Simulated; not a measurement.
# Ti2Te2Pt: from a guess to a relaxed structure, part 4 of 4

The task: take a trial cell of Ti2Te2Pt to zero force and stress.

DFT PBE, scalar-relativistic, plane waves, PAW. The steps go on from the part before.

### 8 What came out

The summary covers parts 1 to 4. Changes of volume or cell count from the first structure of part 1.

```
                              quantity                                                                       value
symmetry at the end (tolerance 0.05 Å)                                                space group P6/mmm (No. 191)
                     conventional cell  a = 4.991 Å, b = 4.991 Å, c = 5.519 Å, α = 90.00°, β = 90.00°, γ = 120.00°
                                volume                                                               23.82 Å³/atom
              energy over the elements                                                               +0.27 eV/atom
                       gap on the mesh                                                                none (metal)
```

The space group P6/mmm (No. 191) is kept, and the volume per atom shrinks by 0.5 % from the first guess. The formation energy is positive, so the separate elements lie lower. No finished test with a distortion of lower symmetry is shown, so the end may be a saddle point. Spin-orbit coupling is left out for Pt, Te. Other magnetic orders were not searched.

Timing: 5 of the runs behind this (inputs of 5 atoms) needed 8.9 s to 9.2 min of wall time each (median 56 s), on one thread of Intel Xeon at 2.7 GHz. For example: PBE single point (2 runs), 8.9 to 40 s each; PBE cell relaxation (2 runs), 56 s to 9.2 min each. This isn't a like-for-like benchmark. The hosts were shared, so the times are rough. The program was a development build.
